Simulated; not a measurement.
# La3N2: from a guess to a relaxed structure

Where does this trial cell of La3N2 go when cell and atoms are let free?

Computed with an electronic-structure code (DFT PBE, scalar-relativistic, plane waves, PAW, unless a step's input says otherwise).

**1. Starting point**

The structure is cubic, space group Pm-3m (No. 221). The conventional cell has a = 4.906 Å, b = 4.906 Å, c = 4.906 Å, α = 90.00°, β = 90.00°, γ = 90.00°. La (site symmetry 4/mmm) is surrounded by 6 N at 2.45 to 3.47 Å and 8 La at 3.47 Å. Around N (site symmetry m-3m) lie 12 La at 3.47 Å. Around N (site symmetry m-3m) lie 6 La at 2.45 Å.

Coordinates:

```cif
data_structure
_symmetry_space_group_name_H-M 'P 1'
_symmetry_Int_Tables_number 1
_cell_length_a 4.9060
_cell_length_b 4.9060
_cell_length_c 4.9060
_cell_angle_alpha 90.000
_cell_angle_beta 90.000
_cell_angle_gamma 90.000
_cell_volume 118.08
loop_
_atom_site_label
_atom_site_type_symbol
_atom_site_fract_x
_atom_site_fract_y
_atom_site_fract_z
_atom_site_occupancy
La1 La 0.50000 0.00000 0.00000 1
La2 La 0.00000 0.50000 0.00000 1
La3 La 0.00000 0.00000 0.50000 1
N1 N 0.50000 0.50000 0.50000 1
N2 N 0.00000 0.00000 0.00000 1
```

A structure generator made this guess: random cell by space group and Wyckoff sites (Pm-3m, No. 221). Its size is a rough estimate.

**2. A first look at the guess**

File input.yaml:

```yaml
crystal:
  lattice:
    - [4.90599591, 0.0, 0.0]
    - [0.0, 4.90599591, 0.0]
    - [0.0, 0.0, 4.90599591]
  atoms:
    - { symbol: La, position: [0.5, 0.0, 0.0] }
    - { symbol: La, position: [0.0, 0.5, 0.0] }
    - { symbol: La, position: [0.0, 0.0, 0.5] }
    - { symbol: "N", position: [0.5, 0.5, 0.5] }
    - { symbol: "N", position: [0.0, 0.0, 0.0] }
basis:
  ecutwfc: 420
kpoints:
  mp_grid: { grid: [4, 4, 4] }
hamiltonian:
  xc: pbe
scf:
  occupations: { method: gaussian, width: 0.1 }
  lower_state_search: "off"
output:
  forces: true
  stress: true
  eigenvalues: true
```

Command:

```
> dft run input.yaml --threads 1 --pin off --max-ram 2560MiB --backend cpu --events-out ev --progress --plain --runs-dir out
```

Output (excerpt; [...] marks lines left out):

```text
Warning: RAYON_NUM_THREADS=1 ignored (pool sized by the plan → 1); use --threads N
[...]
Pseudopotentials: kind: paw
Pseudopotential: La, paw, valence charge 11, recommended cutoff 420 eV (normal), La.paw
Pseudopotential: N, paw, valence charge 5, recommended cutoff 420 eV (normal), N.paw
Functional definition: PBE
[...]
Crystal: 5 atoms, lattice volume = 118.081 Å³
Basis set: ecut = 420 eV, 2325 PW (Γ), exchange–correlation on 72×72×72 points (8 copies of the dense FFT grid, shifted against one another)
Bands: 27, of which v1, the nominal top of the filled ones, is band 22 counted from 1 (21 counted from 0)
Symmetry: 48 space group operations
Space group: Pm-3m (ITA 221), of the structure as read, at distance tolerance 4.9e-5 Å
k-points: 10 of 64
[...]
SCF iter   1: F=—  HF=-19518.623393 eV  |F-HF|=—  |Δ(HF+E_count)|=         —  Δρ=8.67e-3  dr2=2.06e-1  ethr=1.77e-3  ⟨swp⟩=4.9  Hψ=1227  notcnv=0
[...]
SCF iter   7: F=-19518.591747 eV  HF=-19518.591747 eV  |F-HF|=1.36e-8  |Δ(HF+E_count)|=   3.23e-7  Δρ=6.20e-6  dr2=3.02e-8  ethr=2.33e-10  ⟨swp⟩=8.6  Hψ=1430  notcnv=0
[...]
SCF converged after 7 iterations
Free energy (F): -19518.591747 eV
[...]
E sigma→0 (E₀):  -19518.581403 eV
Entropy (-TS):   -0.020689 eV (-4.138 meV/atom)
Fermi energy:    11.470180 eV
[...]
--- Forces (eV/Å), atoms counted from 1 ---
  atom   1  La     0.00000000    -0.00000000    -0.00000000
  atom   2  La     0.00000000     0.00000000     0.00000000
  atom   3  La     0.00000000     0.00000000     0.00000000
  atom   4  N      0.00000000     0.00000000     0.00000000
  atom   5  N     -0.00000000    -0.00000000     0.00000000
[...]
--- Stress (GPa, compression-positive) ---
       -1.698116       0.000000       0.000000
        0.000000      -1.698116      -0.000000
        0.000000      -0.000000      -1.698116
  P = ⅓ Tr σ = -1.6981 GPa (-16.981 kbar)
--- Band table (eV; the first three rows and the last of 10) ---
  k-point 0: bands = ["-21.4174", "-20.9144", "-20.9144", "-5.9674", "-5.9674", "-5.9674", "-4.7712", "-4.7712", "-4.7712", "-4.1980", "-4.1980", "-4.1980", "-2.7011", "-0.7407", "9.8775", "9.8775", "9.8775", "10.1765", "10.1765", "10.1765", "10.3204", "10.3204", "10.3204", "10.4416", [...]
[...]
```

Wall time 1.5 s (1 thread of Intel Xeon 6975P-C (Granite Rapids), shared host); peak memory 0.4 GiB.

The probe gives pressure -1.7 GPa, largest force 0.00 eV/Å, gap on this mesh none (metal). A cheap, loose relaxation comes first.

**3. A loose first relaxation**

input.yaml: that of step 2 with these lines changed.

```diff
@@ -24 +24,6 @@
   eigenvalues: true
+relax:
+  adjacent_minimum: "off"
+  f_tol: 0.04
+  max_steps: 70
+  cell: { stress_tol: 0.4 }
```

Command:

```
> dft run input.yaml --threads 1 --pin off --max-ram 2560MiB --backend cpu --events-out ev --progress --plain --runs-dir out
```

Output:

```text
Warning: RAYON_NUM_THREADS=1 ignored (pool sized by the plan → 1); use --threads N
Engine: dft, x86_64-unknown-linux-gnu
[... 4 set-up lines as earlier in the session ...]
  parameter kappa = 0.804
  parameter beta = 0.06672455060314922
  exchange = pbe_x(kappa = kappa, mu = beta*pi^2/3)
  correlation = pbe_c(beta = beta)
Crystal: 5 atoms, lattice volume = 118.081 Å³
Basis set: ecut = 420 eV, 2325 PW (Γ), exchange–correlation on 72×72×72 points (8 copies of the dense FFT grid, shifted against one another)
Bands: 27, of which v1, the nominal top of the filled ones, is band 22 counted from 1 (21 counted from 0)
[... 2 set-up lines as earlier in the session ...]
k-points: 10 of 64
Non-local potential: La, projectors of the file, l = 0: 3, l = 1: 2, l = 2: 2, l = 3: 3
Non-local potential: N, projectors of the file, l = 0: 2, l = 1: 2, l = 2: 1
PAW form: soft (Blöchl's): semilocal exchange-correlation on the pseudo side does not see the compensation charge
PAW one-centre angular grid: La, 590 points (default); XC on 64 Gauss nodes
PAW one-centre angular grid: N, 110 points (default); XC on 64 Gauss nodes
Initial density: superposition of atomic densities (neutral atoms: chi_scale 0, normalization atom), corrected by the library's trained network
Initial wavefunctions: pseudopotential atomic-orbital guess
Functional: x = pbe(κ = 0.804, μ = 0.2195149727645171), c = pbe(β = 0.06672455060314922)
SCF iter   1: F=—  HF=-19518.623393 eV  |F-HF|=—  |Δ(HF+E_count)|=         —  Δρ=8.67e-3  dr2=2.06e-1  ethr=1.77e-3  ⟨swp⟩=4.9  Hψ=1227  notcnv=0
preconditioner: auto → Resta (q_TF=auto, 2.306 Å⁻¹)  ε∞=4.4  [insulator: Δε(μ)=0.316 eV  Ē_g=11.231 eV  σ=0.100 eV  W_gap=0.58  n_scr=26 (ndim 8)  ℏωp=20.8 eV  f_vac=0.000  D(μ)=4.49/eV (n_scr^D=32)  ε∞_Penn≈4.4]
SCF iter   2: F=—  HF=-19518.595106 eV  |F-HF|=—  |Δ(HF+E_count)|=   2.83e-2  Δρ=1.81e-3  dr2=1.11e-2  ethr=4.79e-4  ⟨swp⟩=2.8  Hψ=462  notcnv=0  defer=8
SCF iter   3: F=—  HF=-19518.592407 eV  |F-HF|=—  |Δ(HF+E_count)|=   2.70e-3  Δρ=9.46e-4  dr2=3.25e-3  ethr=2.59e-5  ⟨swp⟩=2.3  Hψ=432  notcnv=0  defer=8
SCF iter   4: F=—  HF=-19518.591804 eV  |F-HF|=—  |Δ(HF+E_count)|=   6.04e-4  Δρ=8.10e-4  dr2=8.97e-4  ethr=7.55e-6  ⟨swp⟩=2.4  Hψ=434  notcnv=0  defer=8
SCF iter   5: F=—  HF=-19518.591644 eV  |F-HF|=—  |Δ(HF+E_count)|=   1.59e-4  Δρ=1.58e-4  dr2=2.73e-5  ethr=2.09e-6  ⟨swp⟩=2.0  Hψ=335  notcnv=0  defer=8
SCF iter   6: F=—  HF=-19518.591747 eV  |F-HF|=—  |Δ(HF+E_count)|=   1.02e-4  Δρ=4.73e-5  dr2=3.05e-6  ethr=6.36e-8  ⟨swp⟩=2.2  Hψ=401  notcnv=0  defer=8
SCF iter   7: F=-19518.591747 eV  HF=-19518.591747 eV  |F-HF|=1.36e-8  |Δ(HF+E_count)|=   3.23e-7  Δρ=6.20e-6  dr2=3.02e-8  ethr=2.33e-10  ⟨swp⟩=8.6  Hψ=1430  notcnv=0
SCF 1 converged in 7 iterations: F = -19518.591747 eV  dr2 = 3.02e-8
relax step   1: F+E_penalty+E_count = -19518.59174689 eV  Δ(F+E_penalty+E_count) = +0.000e0 eV  max|allowed force component| = 9.203e-30 eV/Å  Δτ_max = 0.0000 Å  P = -1.698 GPa  Ω = 118.081 Å³  (7 SCF iters, dr2 threshold 1.00e-7 eV, accepted)
Crystal: 5 atoms, lattice volume = 111.622 Å³
Basis set: ecut = 420 eV, 2109 PW (Γ), exchange–correlation on 72×72×72 points (8 copies of the dense FFT grid, shifted against one another)
Initial density: handed on by an earlier stage of this run
Initial wavefunctions: those handed on with the density
iter 1 solved again at ethr=4.54e-4 eV; its pass at ethr=3.10e-3 eV (dr2=1.95e-1 eV) is discarded
SCF iter   1: F=—  HF=-19518.620295 eV  |F-HF|=—  |Δ(HF+E_count)|=         —  Δρ=9.79e-3  dr2=1.98e-1  ethr=4.54e-4  ⟨swp⟩=1.0  Hψ=1757  notcnv=0
preconditioner: auto → Resta (q_TF=auto, 2.327 Å⁻¹)  ε∞=4.6  [insulator: Δε(μ)=0.355 eV  Ē_g=11.326 eV  σ=0.100 eV  W_gap=0.58  n_scr=26 (ndim 8)  ℏωp=21.4 eV  f_vac=0.000  D(μ)=4.46/eV (n_scr^D=32)  ε∞_Penn≈4.6]
SCF iter   2: F=—  HF=-19518.589025 eV  |F-HF|=—  |Δ(HF+E_count)|=   3.13e-2  Δρ=1.79e-3  dr2=7.18e-3  ethr=4.54e-4  ⟨swp⟩=2.1  Hψ=382  notcnv=0
SCF iter   3: F=—  HF=-19518.587624 eV  |F-HF|=—  |Δ(HF+E_count)|=   1.40e-3  Δρ=9.22e-4  dr2=1.84e-3  ethr=1.67e-5  ⟨swp⟩=1.5  Hψ=361  notcnv=0
SCF iter   4: F=—  HF=-19518.587149 eV  |F-HF|=—  |Δ(HF+E_count)|=   4.75e-4  Δρ=3.73e-4  dr2=2.00e-4  ethr=4.27e-6  ⟨swp⟩=2.0  Hψ=352  notcnv=0
SCF iter   5: F=—  HF=-19518.587153 eV  |F-HF|=—  |Δ(HF+E_count)|=   3.58e-6  Δρ=8.92e-5  dr2=8.12e-6  ethr=4.65e-7  ⟨swp⟩=2.0  Hψ=352  notcnv=0
SCF iter   6: F=-19518.587154 eV  HF=-19518.587154 eV  |F-HF|=4.14e-8  |Δ(HF+E_count)|=   1.90e-6  Δρ=9.55e-6  dr2=6.47e-8  ethr=1.16e-9  ⟨swp⟩=6.8  Hψ=1594  notcnv=0
SCF 2 converged in 6 iterations: F = -19518.587154 eV  dr2 = 6.47e-8
relax step   2: F+E_penalty+E_count = -19518.58715449 eV  Δ(F+E_penalty+E_count) = +4.592e-3 eV  max|allowed force component| = 2.702e-30 eV/Å  Δτ_max = 0.0000 Å  P = +2.422 GPa  Ω = 111.622 Å³  energy of the carried Pulay correction = +6.155e-3 eV  (6 SCF iters, dr2 threshold 5.00e-7 eV, rejected (line search))
Crystal: 5 atoms, lattice volume = 115.330 Å³
Basis set: ecut = 420 eV, 2301 PW (Γ), exchange–correlation on 72×72×72 points (8 copies of the dense FFT grid, shifted against one another)
iter 1 solved again at ethr=1.72e-4 eV; its pass at ethr=3.10e-3 eV (dr2=7.40e-2 eV) is discarded
SCF iter   1: F=—  HF=-19518.622292 eV  |F-HF|=—  |Δ(HF+E_count)|=         —  Δρ=5.95e-3  dr2=7.58e-2  ethr=1.72e-4  ⟨swp⟩=1.0  Hψ=1754  notcnv=0
preconditioner: auto → Resta (q_TF=auto, 2.315 Å⁻¹)  ε∞=4.5  [insulator: Δε(μ)=0.287 eV  Ē_g=11.225 eV  σ=0.100 eV  W_gap=0.56  n_scr=26 (ndim 8)  ℏωp=21.0 eV  f_vac=0.000  D(μ)=3.96/eV (n_scr^D=26)  ε∞_Penn≈4.5]
SCF iter   2: F=—  HF=-19518.610493 eV  |F-HF|=—  |Δ(HF+E_count)|=   1.18e-2  Δρ=1.07e-3  dr2=2.49e-3  ethr=1.72e-4  ⟨swp⟩=2.0  Hψ=355  notcnv=0
SCF iter   3: F=—  HF=-19518.610009 eV  |F-HF|=—  |Δ(HF+E_count)|=   4.84e-4  Δρ=5.50e-4  dr2=6.73e-4  ethr=5.80e-6  ⟨swp⟩=2.0  Hψ=360  notcnv=0
SCF iter   4: F=—  HF=-19518.609824 eV  |F-HF|=—  |Δ(HF+E_count)|=   1.85e-4  Δρ=2.39e-4  dr2=9.09e-5  ethr=1.57e-6  ⟨swp⟩=2.0  Hψ=359  notcnv=0
SCF iter   5: F=—  HF=-19518.609883 eV  |F-HF|=—  |Δ(HF+E_count)|=   5.91e-5  Δρ=5.48e-5  dr2=3.19e-6  ethr=2.11e-7  ⟨swp⟩=2.0  Hψ=345  notcnv=0
SCF iter   6: F=—  HF=-19518.609883 eV  |F-HF|=—  |Δ(HF+E_count)|=   3.42e-7  Δρ=7.21e-6  dr2=6.33e-8  ethr=7.43e-9  ⟨swp⟩=2.7  Hψ=479  notcnv=0
SCF iter   7: F=-19518.609883 eV  HF=-19518.609883 eV  |F-HF|=4.11e-10  |Δ(HF+E_count)|=   4.81e-9  Δρ=1.42e-6  dr2=2.40e-9  ethr=7.44e-12  ⟨swp⟩=5.3  Hψ=1358  notcnv=0
SCF 3 converged in 7 iterations: F = -19518.609883 eV  dr2 = 2.40e-9
relax step   3: F+E_penalty+E_count = -19518.60988311 eV  Δ(F+E_penalty+E_count) = -1.814e-2 eV  max|allowed force component| = 1.887e-30 eV/Å  Δτ_max = 0.0000 Å  P = -0.082 GPa  Ω = 115.330 Å³  energy of the carried Pulay correction = +2.579e-3 eV  (7 SCF iters, accepted)
Initial wavefunctions: pseudopotential atomic-orbital guess (no wavefunctions were taken with the density)
iter 1 solved again at ethr=1.87e-8 eV; its pass at ethr=3.10e-3 eV (dr2=8.06e-6 eV) is discarded
SCF iter   1: F=—  HF=-19518.607431 eV  |F-HF|=—  |Δ(HF+E_count)|=         —  Δρ=7.20e-5  dr2=1.42e-6  ethr=1.87e-8  ⟨swp⟩=5.4  Hψ=2224  notcnv=0
preconditioner: auto → Resta (q_TF=auto, 2.315 Å⁻¹)  ε∞=4.5  [insulator: Δε(μ)=0.309 eV  Ē_g=11.246 eV  σ=0.100 eV  W_gap=0.56  n_scr=26 (ndim 8)  ℏωp=21.0 eV  f_vac=0.000  D(μ)=4.12/eV (n_scr^D=26)  ε∞_Penn≈4.5]
SCF iter   2: F=—  HF=-19518.607502 eV  |F-HF|=—  |Δ(HF+E_count)|=   7.09e-5  Δρ=3.39e-5  dr2=2.17e-7  ethr=3.31e-9  ⟨swp⟩=2.0  Hψ=374  notcnv=0
SCF iter   3: F=—  HF=-19518.607503 eV  |F-HF|=—  |Δ(HF+E_count)|=   7.19e-7  Δρ=1.46e-5  dr2=3.30e-8  ethr=5.04e-10  ⟨swp⟩=2.0  Hψ=350  notcnv=0
SCF iter   4: F=—  HF=-19518.607503 eV  |F-HF|=—  |Δ(HF+E_count)|=   1.69e-7  Δρ=1.67e-6  dr2=3.38e-9  ethr=7.67e-11  ⟨swp⟩=2.0  Hψ=459  notcnv=0
iter 5 did not close the SCF: its close was put off for the readings that it lacked (scf_convergence_deferred on its scf_iter line)
SCF iter   5: F=-19518.607503 eV  HF=-19518.607503 eV  |F-HF|=4.00e-11  |Δ(HF+E_count)|=  2.62e-10  Δρ=3.05e-7  dr2=6.58e-11  ethr=7.86e-12  ⟨swp⟩=2.0  Hψ=361  notcnv=0
SCF iter   6: F=-19518.607503 eV  HF=-19518.607503 eV  |F-HF|=1.09e-11  |Δ(HF+E_count)|=  5.09e-11  Δρ=6.17e-8  dr2=4.05e-12  ethr=1.00e-12  ⟨swp⟩=2.5  Hψ=815  notcnv=0
SCF 4 converged in 6 iterations: F = -19518.607503 eV  dr2 = 4.05e-12
relax step   4: F+E_penalty+E_count = -19518.60750315 eV  Δ(F+E_penalty+E_count) = +2.380e-3 eV  max|allowed force component| = 1.617e-30 eV/Å  Δτ_max = 0.0000 Å  P = -0.113 GPa  Ω = 115.330 Å³  stress off target by 1.13e-1 GPa  SCF on the basis re-selected at this cell (its energy is not comparable with the rows above)  (6 SCF iters)
basis re-selected at this cell: Δ(F+E_penalty+E_count) = +2.380e-3 eV, ΔP = -0.030 GPa vs the last step (what re-selecting the basis moved, of the pressure what is left beyond the Pulay correction that the steps carried, after the strain that the cell walked since its last selection, with what the two solves' SCF thresholds leave and, on support functions, any second-order correction that the steps lacked; it is no measure of the basis error at this ecutwfc). This SCF's stress stands 1.13e-1 GPa from its target on what of the cell is left free (relax.cell.stress_tol is 4.00e-1 GPa) and its largest allowed force component is 1.62e-30 eV/Å (relax.f_tol is 4.00e-2 eV/Å): within both
SCF converged after 6 iterations
Free energy (F): -19518.607503 eV
Harris-Foulkes:  -19518.607503 eV  (|F-HF|=1.09e-11)
Internal energy: -19518.586878 eV  (E = F + TS)
E sigma→0 (E₀):  -19518.597191 eV
Entropy (-TS):   -0.020625 eV (-4.125 meV/atom)
Fermi energy:    11.767668 eV
--- Per-component energies (eV) ---
  E_band       = -66.870233
  E_kinetic    = 836.496471
  E_local      = -1428.966795  (includes V_loc(G=0)·N_el)
  E_nonlocal   = 381.727785
  E_hartree    = 484.264952
  E_xc         = -538.340121
  E_vxc        = -595.801580  (∫ρ·V_xc dr)
  E_paw        = -16504.503701  (= ΣΔE_a)
  E_vpaw       = -228.856181  (= ΣTr[D̂ρ^β])
  E_aug_tail   = 0.000172  (compensation charges beyond the density's cutoff)
  E_ewald      = -2749.265641
  E_smearing   = -0.020625  (= −TS)
  E_closure    = 0.000000  (closes the sum)
  Σ components = -19518.607503   (vs F -19518.607503, Δ=0.00e0)
--- Forces (eV/Å), atoms counted from 1 ---
  atom   1  La    -0.00000000     0.00000000     0.00000000
  atom   2  La    -0.00000000    -0.00000000     0.00000000
  atom   3  La    -0.00000000    -0.00000000    -0.00000000
  atom   4  N      0.00000000     0.00000000     0.00000000
  atom   5  N      0.00000000    -0.00000000     0.00000000
  max |Σ_I F_I| component: 1.12e-30 eV/Å
--- Stress (GPa, compression-positive) ---
       -0.112669      -0.000000       0.000000
       -0.000000      -0.112669       0.000000
        0.000000       0.000000      -0.112669
  P = ⅓ Tr σ = -0.1127 GPa (-1.127 kbar)
--- Band table (eV; the first three rows and the last of 10) ---
  k-point 0: bands = ["-21.0827", "-20.5327", "-20.5327", "-5.6886", "-5.6886", "-5.6886", "-4.3999", "-4.3999", "-4.3999", "-3.8068", "-3.8068", "-3.8068", "-2.4722", "-0.4591", "10.1968", "10.1968", "10.1968", "10.4829", "10.4829", "10.4829", "10.5857", "10.5857", "10.5857", "10.7294", "10.7294", "10.8819", "13.4079"]
  k-point 1: bands = ["-21.0153", "-20.6038", "-20.5314", "-5.7099", "-5.5583", "-5.5583", "-4.4743", "-4.4743", "-4.4704", "-4.4368", "-3.9141", "-3.9141", "-1.4359", "-0.3707", "8.9096", "9.3602", "9.9141", "9.9141", "10.2464", "10.2464", "10.7229", "11.3948", "11.4147", "11.6327", "11.6327", "12.2696", "13.2001"]
  k-point 2: bands = ["-20.9064", "-20.7164", "-20.5302", "-5.7047", "-5.3796", "-5.3796", "-4.8886", "-4.6170", "-4.6170", "-4.4731", "-4.0006", "-4.0006", "-0.5648", "-0.3027", "7.7239", "8.8615", "9.8882", "9.8882", "10.0204", "10.0204", "10.8896", "12.4572", "12.5643", "12.9395", "12.9457", "13.0322", "13.0322"]
  k-point 9: bands = ["-20.7085", "-20.7085", "-20.7085", "-7.6290", "-5.4135", "-5.4135", "-5.4135", "-3.7876", "-3.7876", "-3.7876", "-3.7094", "-3.7094", "-0.4410", "1.1829", "6.9762", "6.9762", "6.9762", "10.2951", "10.2951", "10.2951", "11.4685", "12.8323", "12.8323", "12.8323", "13.1099", "13.1099", "13.1099"]
--- Relaxed structure (3 steps of the walk, 2 accepted, 1 SCFs on fresh bases) ---
  F+E_penalty+E_count = -19518.60750315 eV   max|allowed force component| = 1.617e-30 eV/Å   (the final SCF, on the basis selected at the relaxed cell)
  cell:  # Å, volume = 115.3304 Å³
    - [4.867597341362129, -2.5679065925163143e-34, -1.2839532962581572e-34]
    - [6.419766481290786e-35, 4.867597341362129, 0.0]
    - [3.851859888774472e-34, 0.0, 4.867597341362129]
  atoms:
    - { symbol: La, position: [0.5, -1.2107624136717646e-47, -5.960265303505596e-49] }
    - { symbol: La, position: [-1.654441355547069e-48, 0.5, -5.950620127354943e-49] }
    - { symbol: La, position: [-5.094289537435725e-48, 9.744140458543718e-48, 0.5] }
    - { symbol: N, position: [0.5, 0.5, 0.5] }
    - { symbol: N, position: [-1.913496284702573e-47, -1.6568757917103914e-47, -2.0827170445742295e-48] }
```

Wall time 6.4 s (1 thread of Intel Xeon 6975P-C (Granite Rapids), shared host); peak memory 0.41 GiB.

Relaxation path:

```csv
step,energy from step 1 (eV/cell),largest force component (eV/Å),pressure (GPa),volume (Å³)
1,0.0000,0.0000,-1.70,118.08
2,0.0046,0.0000,2.42,111.62
3,-0.0181,0.0000,-0.08,115.33
4,-0.0158,0.0000,-0.11,115.33
```

Step 1 is the start. Step 4 repeats the geometry before it on a plane-wave basis chosen anew for that cell, so its energy need not be comparable with the rows above. Step 2 was tried and not accepted.

|  | before | after | change |
| --- | --- | --- | --- |
| a (Å) | 4.906 | 4.868 | -0.8 % |
| b (Å) | 4.906 | 4.868 | -0.8 % |
| c (Å) | 4.906 | 4.868 | -0.8 % |
| volume (Å³/atom) | 23.62 | 23.07 | -2.3 % |
| shortest distance (Å) | 2.453 | 2.434 | -0.8 % |
| space group (0.01 Å) | Pm-3m | Pm-3m | same |

The run keeps the 48 symmetry operations of the start, so it could not have lowered the symmetry.

(Continued in part 2 of 2.)
